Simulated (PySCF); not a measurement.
# C3H11GeP: a tour of settings

Aim: see how C3H11GeP (`C[CH](C)[GeH2][PH2]`) answers to the choice of functional, basis, grid and SCF options, and what happens with inputs that are wrong on purpose.

The runs use PySCF 2.14.0, with density-fitted response routines of our own; the level of theory stands in each step. All values are computed, except where a source is named. Atoms are numbered from 0 throughout.

## (1) The starting structure

16 atoms, charge 0, multiplicity 1; geometry from: GFN2-xTB.

Bonds of the start (Å): C0–C1 1.52, C1–C2 1.52, C1–Ge3 2.00, Ge3–P4 2.31, C0–H5 1.09, C0–H6 1.09, C0–H7 1.09, C1–H8 1.09, C2–H9 1.09, C2–H10 1.09, C2–H11 1.09, Ge3–H12 1.52, Ge3–H13 1.52, P4–H14 1.39, P4–H15 1.39.

## (2) Shielding tensors: PBE0/pcSseg-1

The job: settings as JSON, then the geometry in Å.

```
{"job": {"kind": "nmr", "xc": "PBE0", "basis": "pcSseg-1"}, "charge": 0, "multiplicity": 1}
C     -1.613604    -0.778792    -0.238700
C     -0.733636     0.162037     0.571403
C     -0.694412     1.546845    -0.059057
Ge     1.113973    -0.603987     0.708136
P      2.023580    -0.857924    -1.395335
H     -1.206579    -0.904055    -1.242466
H     -2.626191    -0.386331    -0.327140
H     -1.663793    -1.759278     0.233346
H     -1.144521     0.249123     1.581263
H     -1.692741     1.980948    -0.104353
H     -0.055238     2.216030     0.516637
H     -0.305344     1.487527    -1.075937
H      1.962986     0.231367     1.655311
H      1.045437    -1.960329     1.382472
H      2.287329     0.498747    -1.519690
H      3.295156    -1.112984    -0.902060
```

With the program's defaults for keys left out, this is: GIAO PBE0/pcSseg-1 NMR shielding, non-relativistic, gas phase.

Command:

```sh
$ OMP_NUM_THREADS=1 python probes_run.py task.json out
```

The driver reads the jobs from task.json and runs them one after another.

Log:

```text
coarse grid: 56560 points
cycle   1  E = -2538.4306828048  dE = -5.090e-01  |g| = 8.990e-01  |ddm| = 3.462e+00
cycle   2  E = -2538.3961100780  dE =  3.457e-02  |g| = 9.377e-01  |ddm| = 1.016e+00
cycle   3  E = -2538.4995125620  dE = -1.034e-01  |g| = 1.017e-01  |ddm| = 6.736e-01
cycle   4  E = -2538.5014629140  dE = -1.950e-03  |g| = 3.694e-02  |ddm| = 1.220e-01
cycle   5  E = -2538.5017958358  dE = -3.329e-04  |g| = 5.649e-03  |ddm| = 3.477e-02
cycle   6  E = -2538.5018035411  dE = -7.705e-06  |g| = 1.471e-03  |ddm| = 8.780e-03
final grid: 117680 points
cycle   7  E = -2538.5017963402  dE =  4.466e-08  |g| = 1.749e-03  |ddm| = 5.198e-03
cycle   8  E = -2538.5017960042  dE =  3.360e-07  |g| = 2.343e-03  |ddm| = 5.303e-03
cycle   9  E = -2538.5017972006  dE = -1.196e-06  |g| = 1.949e-04  |ddm| = 2.604e-03
cycle  10  E = -2538.5017972100  dE = -9.367e-09  |g| = 1.920e-05  |ddm| = 2.703e-04
cycle  11  E = -2538.5017972101  dE = -6.594e-11  |g| = 5.292e-06  |ddm| = 2.237e-05
converged SCF energy = -2538.5017972101

GIAO shielding tensors (ppm)
atom      isotropic    diamagn.    paramagn.     s11        s22        s33       span
  0 C      164.619     247.821     -83.202    149.200    158.281    186.377     37.177
  1 C      164.771     248.321     -83.550    161.227    164.485    168.602      7.375
  2 C      164.582     248.181     -83.599    150.517    157.282    185.949     35.432
  3 Ge    1465.902    2758.402   -1292.500   1362.103   1445.864   1589.737    227.634
  4 P      645.109     966.622    -321.513    584.543    612.948    737.834    153.291
  5 H       30.495      30.758      -0.263     25.233     31.273     34.978      9.745
  6 H       30.487      29.848       0.640     25.945     27.370     38.146     12.202
  7 H       30.298      30.406      -0.108     25.104     28.393     37.397     12.293
  8 H       30.166      32.372      -2.205     26.725     27.014     36.761     10.036
  9 H       30.433      30.075       0.358     25.872     27.309     38.119     12.247
 10 H       30.341      30.919      -0.578     25.209     28.459     37.354     12.144
 11 H       30.914      31.626      -0.711     25.958     31.529     35.255      9.297
 12 H       27.141      30.745      -3.604     20.381     22.072     38.969     18.588
 13 H       27.625      30.676      -3.052     21.200     22.457     39.218     18.018
 14 H       30.677      29.523       1.154     24.304     28.638     39.089     14.785
 15 H       30.779      28.954       1.825     24.755     27.011     40.570     15.815
```

Wall time 23 s (1 thread of Arm Neoverse V1, shared host); peak memory 0.82 GiB.

The references, computed at this level on geometries of the same kind, shield at (ppm): 1H TMS 31.72, 13C TMS 186.9, 31P H3PO4 318.4, 73Ge GeMe4 1331. Their shielding less the atom's gives the shift. The references are single molecules in the gas phase, so shifts against H2O, NH3, PH3, H3PO4 or CFCl3 are not on the usual liquid scales and can be off by tens of ppm. Atoms listed in one row are averaged.

```
                   atoms                             environment  σ (ppm)  δ (ppm)
                  C0, C2                           methyl carbon    164.6     22.3
                      C1                     sp3 CH bonded to Ge    164.8     22.2
                H12, H13  hydrogen on a germanium bonded to C, P    27.38     4.33
                      H8      hydrogen on an sp3 CH bonded to Ge    30.17     1.55
H5, H6, H7, H9, H10, H11             hydrogen on a methyl carbon    30.49     1.22
                H14, H15   hydrogen on a phosphorus bonded to Ge    30.73     0.99
                     Ge3           germanium bonded to C, P, 2 H     1466     -135
                      P4            phosphorus bonded to Ge, 2 H    645.1   -326.7
```

Charges from the same density, by scheme (e):

```
 atoms  Mulliken    IAO  Hirshfeld  ESP fit
C0, C2     -0.21  -0.41      -0.12    -0.51
    C1     -0.58  -0.30      -0.09     0.40
   Ge3      0.14   0.44       0.28     0.21
    P4     -0.09  -0.09      -0.02    -0.33
```

Mayer bond orders: C0–C1 1.01, C1–C2 1.01, C1–Ge3 0.92, Ge3–P4 1.03.

## (3) TDDFT and polarisability: PBE0/def2-SVPD

The job, as its differences from that of step 2:

```diff
@@ -1,2 +1,2 @@
-{"job": {"kind": "nmr", "xc": "PBE0", "basis": "pcSseg-1"}, "charge": 0, "multiplicity": 1}
+{"job": {"kind": "uv", "xc": "PBE0", "basis": "def2-SVPD", "nstates": 6, "ntriplets": 2}, "charge": 0, "multiplicity": 1}
 C     -1.613604    -0.778792    -0.238700
```

Level: TDDFT PBE0/def2-SVPD, vertical, gas phase, core orbitals frozen in the response.

Log:

```text
coarse grid: 56560 points
cycle   1  E = -2538.2653281782  dE = -4.767e-01  |g| = 4.834e-01  |ddm| = 4.929e+00
cycle   2  E = -2538.2453165472  dE =  2.001e-02  |g| = 5.773e-01  |ddm| = 1.202e+00
cycle   3  E = -2538.3087780042  dE = -6.346e-02  |g| = 4.682e-02  |ddm| = 7.034e-01
cycle   4  E = -2538.3092923181  dE = -5.143e-04  |g| = 2.113e-02  |ddm| = 9.466e-02
cycle   5  E = -2538.3094002733  dE = -1.080e-04  |g| = 4.110e-03  |ddm| = 3.113e-02
cycle   6  E = -2538.3094052049  dE = -4.932e-06  |g| = 8.102e-04  |ddm| = 9.916e-03
final grid: 117680 points
cycle   7  E = -2538.3093827369  dE = -1.472e-07  |g| = 9.420e-04  |ddm| = 1.145e-02
cycle   8  E = -2538.3093826444  dE =  9.244e-08  |g| = 1.196e-03  |ddm| = 3.765e-03
cycle   9  E = -2538.3093830032  dE = -3.588e-07  |g| = 8.917e-05  |ddm| = 1.900e-03
cycle  10  E = -2538.3093830051  dE = -1.906e-09  |g| = 1.081e-05  |ddm| = 1.636e-04
cycle  11  E = -2538.3093830052  dE = -2.910e-11  |g| = 7.426e-06  |ddm| = 2.895e-05
converged SCF energy = -2538.3093830052

Static polarisability (au): isotropic 96.362, principal 86.770 93.875 108.440

Singlet excitations
state   eV       nm        f      main configurations
  1   6.5516    189.2   0.01053   H->L+2 0.40, H->L 0.40, H->L+1 0.14
  2   6.6853    185.5   0.01775   H->L+2 0.49, H->L+1 0.35, H->L 0.13
  3   6.7714    183.1   0.24249   H->L+1 0.42, H->L 0.37
  4   6.9408    178.6   0.01867   H-1->L 0.91
  5   7.2236    171.6   0.01048   H-1->L+1 0.74, H->L+3 0.20
  6   7.2681    170.6   0.00592   H->L+3 0.64, H-1->L+1 0.22

Triplet excitations (Tamm-Dancoff, eV): 5.4890 5.7570
```

Wall time 33 s (1 thread of Arm Neoverse V1, shared host); peak memory 0.92 GiB.

The orbitals next to the gap, with their largest atomic shares:

```
orbital     eV                        atoms
 HOMO−3  -9.55   P4 18 %, Ge3 16 %, C1 14 %
 HOMO−2  -8.88  Ge3 32 %, H13 26 %, P4 18 %
 HOMO−1  -7.89    C1 30 %, Ge3 22 %, C0 8 %
   HOMO  -7.44   P4 61 %, Ge3 15 %, H14 7 %
   LUMO   0.15  Ge3 29 %, P4 25 %, H12 10 %
 LUMO+1   0.45  P4 26 %, Ge3 19 %, H15 10 %
 LUMO+2   0.60  P4 44 %, H14 15 %, Ge3 14 %
```

With each of the 6 states as a Gaussian band of 0.4 eV half-width at 1/e, the curve within the window shown has maxima at 183 nm (ε 12,000) L/(mol cm). Beyond the last state computed it falls off for lack of states. The curve at chosen wavelengths:

| nm | ε (L/mol/cm) |
| --- | --- |
| 164 | 595 |
| 166 | 1046 |
| 168 | 1747 |
| 169 | 2214 |
| 171 | 3411 |
| 173 | 4948 |
| 175 | 6725 |
| 176 | 7643 |
| 178 | 9377 |
| 180 | 10741 |
| 182 | 11506 |
| 183 | 11622 |
| 185 | 11312 |
| 187 | 10369 |
| 189 | 8982 |
| 190 | 8192 |
| 192 | 6559 |
| 194 | 5004 |
| 196 | 3649 |
| 197 | 3067 |
| 199 | 2102 |
| 201 | 1388 |
| 203 | 884 |
| 204 | 697 |
| 206 | 424 |
| 208 | 250 |

Further results of this job:

```
           property  computed
  dipole moment (D)      0.92
polarisability (Å³)     14.28
 HOMO–LUMO gap (eV)      7.59
      −ε(HOMO) (eV)      7.44
```

## (4) J couplings: WP04/6-31G-J

The job: settings as JSON, then the geometry in Å.

```
{"job": {"kind": "j", "xc": "WP04", "basis": "6-31G-J", "scf": {"max_cycle": 69}}, "charge": 0, "multiplicity": 2}
C     -1.290883    -0.623034    -0.190960
C     -0.586909     0.129630     0.457122
C     -0.555530     1.237476    -0.047246
Ge     0.891178    -0.483190     0.566509
P      1.618864    -0.686339    -1.116268
H     -0.965263    -0.723244    -0.993973
H     -2.100953    -0.309065    -0.261712
H     -1.331034    -1.407422     0.186677
H     -0.915617     0.199298     1.265010
H     -1.354193     1.584758    -0.083482
H     -0.044190     1.772824     0.413310
H     -0.244275     1.190022    -0.860750
H      1.570389     0.185094     1.324249
H      0.836350    -1.568263     1.105978
H      1.829863     0.398998    -1.215752
H      2.636125    -0.890387    -0.721648
```

With the program's defaults for keys left out, this is: WP04/6-31G-J.

Log:

```text
KeyError: 'Element ge (Z=32) not found in basis 6-31G-J version 0'
```

It took 0.01 s on 1 thread of Arm Neoverse V1, shared host.

Diagnosis: The basis 6-31G-J has no functions for an element of the molecule, so the input was refused before any integral. Besides, the multiplicity was changed and the coordinates were scaled in this input. The remedy is to choose a basis that covers all elements, and undo the other change.

## (5) NMR shieldings: LDA/def2-SVP

The job: settings as JSON, then the geometry in Å.

```
{"job": {"kind": "nmr", "xc": "LDA", "basis": "def2-SVP", "pop": true}, "charge": 0, "multiplicity": 1}
C     -1.613604    -0.778792    -0.238700
C     -0.733636     0.162037     0.571403
C     -0.694412     1.546845    -0.059057
Ge     1.113973    -0.603987     0.708136
P      2.023580    -0.857924    -1.395335
H     -1.206579    -0.904055    -1.242466
H     -2.626191    -0.386331    -0.327140
H     -1.663793    -1.759278     0.233346
H     -1.144521     0.249123     1.581263
H     -1.692741     1.980948    -0.104353
H     -0.055238     2.216030     0.516637
H     -0.305344     1.487527    -1.075937
H      1.962986     0.231367     1.655311
H      1.045437    -1.960329     1.382472
H      2.287329     0.498747    -1.519690
H      3.295156    -1.112984    -0.902060
```

Level: GIAO LDA/def2-SVP NMR shielding, non-relativistic, gas phase.

Log:

```text
coarse grid: 56560 points
cycle   1  E = -2533.1497585112  dE = -4.986e-01  |g| = 7.527e-01  |ddm| = 3.790e+00
cycle   2  E = -2532.9477366336  dE =  2.020e-01  |g| = 1.182e+00  |ddm| = 1.889e+00
cycle   3  E = -2533.2523071155  dE = -3.046e-01  |g| = 1.603e-01  |ddm| = 1.374e+00
cycle   4  E = -2533.2592375830  dE = -6.930e-03  |g| = 4.081e-02  |ddm| = 2.220e-01
cycle   5  E = -2533.2595816494  dE = -3.441e-04  |g| = 1.544e-02  |ddm| = 5.519e-02
cycle   6  E = -2533.2596517080  dE = -7.006e-05  |g| = 2.575e-03  |ddm| = 2.403e-02
cycle   7  E = -2533.2596540526  dE = -2.345e-06  |g| = 8.215e-04  |ddm| = 6.293e-03
final grid: 117680 points
cycle   8  E = -2533.2596215313  dE =  2.522e-07  |g| = 1.308e-03  |ddm| = 5.058e-03
cycle   9  E = -2533.2596205531  dE =  9.782e-07  |g| = 2.201e-03  |ddm| = 6.062e-03
cycle  10  E = -2533.2596221194  dE = -1.566e-06  |g| = 1.497e-04  |ddm| = 3.681e-03
cycle  11  E = -2533.2596221242  dE = -4.773e-09  |g| = 1.854e-05  |ddm| = 1.904e-04
cycle  12  E = -2533.2596221243  dE = -9.459e-11  |g| = 4.982e-06  |ddm| = 2.581e-05
converged SCF energy = -2533.2596221243

GIAO shielding tensors (ppm)
atom      isotropic    diamagn.    paramagn.     s11        s22        s33       span
  0 C      171.358     246.194     -74.837    155.076    166.205    192.792     37.716
  1 C      169.772     243.777     -74.005    163.749    168.593    176.973     13.224
  2 C      171.538     246.729     -75.191    156.754    165.291    192.570     35.815
  3 Ge    1539.119    2757.424   -1218.304   1414.421   1536.968   1665.969    251.548
  4 P      679.139     965.368    -286.229    623.028    661.605    752.782    129.754
  5 H       30.117      31.290      -1.173     25.115     31.018     34.218      9.102
  6 H       30.216      29.112       1.104     25.809     27.255     37.586     11.777
  7 H       29.953      29.696       0.258     24.787     28.216     36.857     12.070
  8 H       29.400      29.870      -0.470     26.060     26.372     35.766      9.706
  9 H       30.152      29.337       0.815     25.721     27.177     37.559     11.838
 10 H       29.979      30.398      -0.418     24.914     28.212     36.811     11.897
 11 H       30.496      32.196      -1.700     25.720     31.270     34.497      8.777
 12 H       26.277      30.004      -3.727     19.382     21.234     38.215     18.833
 13 H       26.761      29.781      -3.020     20.273     21.596     38.415     18.142
 14 H       30.260      30.221       0.039     23.891     28.338     38.550     14.659
 15 H       30.435      28.595       1.840     24.522     26.842     39.941     15.420
```

Wall time 20 s (1 thread of Arm Neoverse V1, shared host); peak memory 0.72 GiB.

This run: σ C1 169.8, C0 171.4, Ge3 1539, P4 679.1, H12 26.52, H8 29.40 ppm (means over like atoms).

(Continued in part 2 of 2.)
